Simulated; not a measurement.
# Y27TeN26: the cost of one run

Method: DFT, PBE, plane-wave PAW, default files, scalar-relativistic, as far as a step names no other.

## 1. Starting point

Symmetry: Fm-3m, No. 225, cubic system. The conventional cell has a = 14.690 Å, b = 14.690 Å, c = 14.690 Å, α = 90.00°, β = 90.00°, γ = 90.00°. Around Y (site symmetry 3m) lie 6 N at 2.45 Å. Around Y (site symmetry 4mm) lie 5 N at 2.45 Å and 1 Te at 2.45 Å. Y (site symmetry mm2) has 6 N at 2.45 Å as nearest neighbours. Y (site symmetry m-3m) is surrounded by 6 N at 2.45 Å. Te (site symmetry m-3m) has 6 Y at 2.45 Å as nearest neighbours. N (site symmetry mm2) is surrounded by 6 Y at 2.45 Å. Around N (site symmetry 3m) lie 6 Y at 2.45 Å. Around N (site symmetry 4mm) lie 6 Y at 2.45 Å.

Coordinates:

```xyz
54
Lattice="0.0000 7.3451 7.3451 7.3451 0.0000 7.3451 7.3451 7.3451 0.0000" Properties=species:S:1:pos:R:3 pbc="T T T"
Y     0.0000    0.0000    0.0000
Y     2.4484    2.4484    0.0000
Y     4.8967    4.8967    0.0000
Y     2.4484    0.0000    2.4484
Y     4.8967    2.4484    2.4484
Y     7.3451    4.8967    2.4484
Y     4.8967    0.0000    4.8967
Y     7.3451    2.4484    4.8967
Y     9.7934    4.8967    4.8967
Y     0.0000    2.4484    2.4484
Y     2.4484    4.8967    2.4484
Y     4.8967    7.3451    2.4484
Y     2.4484    2.4484    4.8967
Y     4.8967    4.8967    4.8967
Y     7.3451    7.3451    4.8967
Y     4.8967    2.4484    7.3451
Y     7.3451    4.8967    7.3451
Y     9.7934    7.3451    7.3451
Y     0.0000    4.8967    4.8967
Y     2.4484    7.3451    4.8967
Y     4.8967    9.7934    4.8967
Y     2.4484    4.8967    7.3451
Y     4.8967    7.3451    7.3451
Y     7.3451    9.7934    7.3451
Y     4.8967    4.8967    9.7934
Y     7.3451    7.3451    9.7934
Y     9.7934    9.7934    9.7934
Te    2.4484    2.4484    2.4484
N     4.8967    4.8967    2.4484
N     7.3451    7.3451    2.4484
N     4.8967    2.4484    4.8967
N     7.3451    4.8967    4.8967
N     9.7934    7.3451    4.8967
N     7.3451    2.4484    7.3451
N     9.7934    4.8967    7.3451
N    12.2418    7.3451    7.3451
N     2.4484    4.8967    4.8967
N     4.8967    7.3451    4.8967
N     7.3451    9.7934    4.8967
N     4.8967    4.8967    7.3451
N     7.3451    7.3451    7.3451
N     9.7934    9.7934    7.3451
N     7.3451    4.8967    9.7934
N     9.7934    7.3451    9.7934
N    12.2418    9.7934    9.7934
N     2.4484    7.3451    7.3451
N     4.8967    9.7934    7.3451
N     7.3451   12.2418    7.3451
N     4.8967    7.3451    9.7934
N     7.3451    9.7934    9.7934
N     9.7934   12.2418    9.7934
N     7.3451    7.3451   12.2418
N     9.7934    9.7934   12.2418
N    12.2418   12.2418   12.2418
```

Atom 28 is the impurity.

## 2. First run, atoms as given

The input, input.yaml:

```yaml
crystal:
  lattice:
    - [0.0, 7.3450843632, 7.3450843632]
    - [7.3450843632, 0.0, 7.3450843632]
    - [7.3450843632, 7.3450843632, 0.0]
  atoms:
    - { symbol: "Y", position: [0.0, 0.0, 0.0] }
    - { symbol: "Y", position: [0.0, 0.0, 0.3333333333] }
    - { symbol: "Y", position: [0.0, 0.0, 0.6666666667] }
    - { symbol: "Y", position: [0.0, 0.3333333333, 0.0] }
    - { symbol: "Y", position: [0.0, 0.3333333333, 0.3333333333] }
    - { symbol: "Y", position: [0.0, 0.3333333333, 0.6666666667] }
    - { symbol: "Y", position: [0.0, 0.6666666667, 0.0] }
    - { symbol: "Y", position: [0.0, 0.6666666667, 0.3333333333] }
    - { symbol: "Y", position: [0.0, 0.6666666667, 0.6666666667] }
    - { symbol: "Y", position: [0.3333333333, 0.0, 0.0] }
    - { symbol: "Y", position: [0.3333333333, 0.0, 0.3333333333] }
    - { symbol: "Y", position: [0.3333333333, 0.0, 0.6666666667] }
    - { symbol: "Y", position: [0.3333333333, 0.3333333333, 0.0] }
    - { symbol: "Y", position: [0.3333333333, 0.3333333333, 0.3333333333] }
    - { symbol: "Y", position: [0.3333333333, 0.3333333333, 0.6666666667] }
    - { symbol: "Y", position: [0.3333333333, 0.6666666667, 0.0] }
    - { symbol: "Y", position: [0.3333333333, 0.6666666667, 0.3333333333] }
    - { symbol: "Y", position: [0.3333333333, 0.6666666667, 0.6666666667] }
    - { symbol: "Y", position: [0.6666666667, 0.0, 0.0] }
    - { symbol: "Y", position: [0.6666666667, 0.0, 0.3333333333] }
    - { symbol: "Y", position: [0.6666666667, 0.0, 0.6666666667] }
    - { symbol: "Y", position: [0.6666666667, 0.3333333333, 0.0] }
    - { symbol: "Y", position: [0.6666666667, 0.3333333333, 0.3333333333] }
    - { symbol: "Y", position: [0.6666666667, 0.3333333333, 0.6666666667] }
    - { symbol: "Y", position: [0.6666666667, 0.6666666667, 0.0] }
    - { symbol: "Y", position: [0.6666666667, 0.6666666667, 0.3333333333] }
    - { symbol: "Y", position: [0.6666666667, 0.6666666667, 0.6666666667] }
    - { symbol: Te, position: [0.1666666667, 0.1666666667, 0.1666666667] }
    - { symbol: "N", position: [0.1666666667, 0.1666666667, 0.5] }
    - { symbol: "N", position: [0.1666666667, 0.1666666667, 0.8333333333] }
    - { symbol: "N", position: [0.1666666667, 0.5, 0.1666666667] }
    - { symbol: "N", position: [0.1666666667, 0.5, 0.5] }
    - { symbol: "N", position: [0.1666666667, 0.5, 0.8333333333] }
    - { symbol: "N", position: [0.1666666667, 0.8333333333, 0.1666666667] }
    - { symbol: "N", position: [0.1666666667, 0.8333333333, 0.5] }
    - { symbol: "N", position: [0.1666666667, 0.8333333333, 0.8333333333] }
    - { symbol: "N", position: [0.5, 0.1666666667, 0.1666666667] }
    - { symbol: "N", position: [0.5, 0.1666666667, 0.5] }
    - { symbol: "N", position: [0.5, 0.1666666667, 0.8333333333] }
    - { symbol: "N", position: [0.5, 0.5, 0.1666666667] }
    - { symbol: "N", position: [0.5, 0.5, 0.5] }
    - { symbol: "N", position: [0.5, 0.5, 0.8333333333] }
    - { symbol: "N", position: [0.5, 0.8333333333, 0.1666666667] }
    - { symbol: "N", position: [0.5, 0.8333333333, 0.5] }
    - { symbol: "N", position: [0.5, 0.8333333333, 0.8333333333] }
    - { symbol: "N", position: [0.8333333333, 0.1666666667, 0.1666666667] }
    - { symbol: "N", position: [0.8333333333, 0.1666666667, 0.5] }
    - { symbol: "N", position: [0.8333333333, 0.1666666667, 0.8333333333] }
    - { symbol: "N", position: [0.8333333333, 0.5, 0.1666666667] }
    - { symbol: "N", position: [0.8333333333, 0.5, 0.5] }
    - { symbol: "N", position: [0.8333333333, 0.5, 0.8333333333] }
    - { symbol: "N", position: [0.8333333333, 0.8333333333, 0.1666666667] }
    - { symbol: "N", position: [0.8333333333, 0.8333333333, 0.5] }
    - { symbol: "N", position: [0.8333333333, 0.8333333333, 0.8333333333] }
total_charge: 1
kpoints:
  mp_grid: { grid: [2, 2, 2] }
scf:
  occupations: { method: fermi_dirac, width: 0.01 }
hamiltonian:
  xc: pbe
  pseudopotentials: { kind: paw }
output:
  forces: true
  stress: true
  populations: true
  efg:
    quadrupole_moments_barn: { "N": 0.02044 }
    contact_densities: true
  write_density: true
  write_potential: true
  elf: true
  volumetric_format: npy
```

Run with:

```bash
dft run input.yaml --threads 1 --pin off --max-ram 3072MiB --backend cpu --events-out ev --progress --plain --runs-dir out
```

What time and memory should one allow on 1 thread of Arm Neoverse V1, shared host?

About 1.7 min, with a peak of 1.6 GiB.
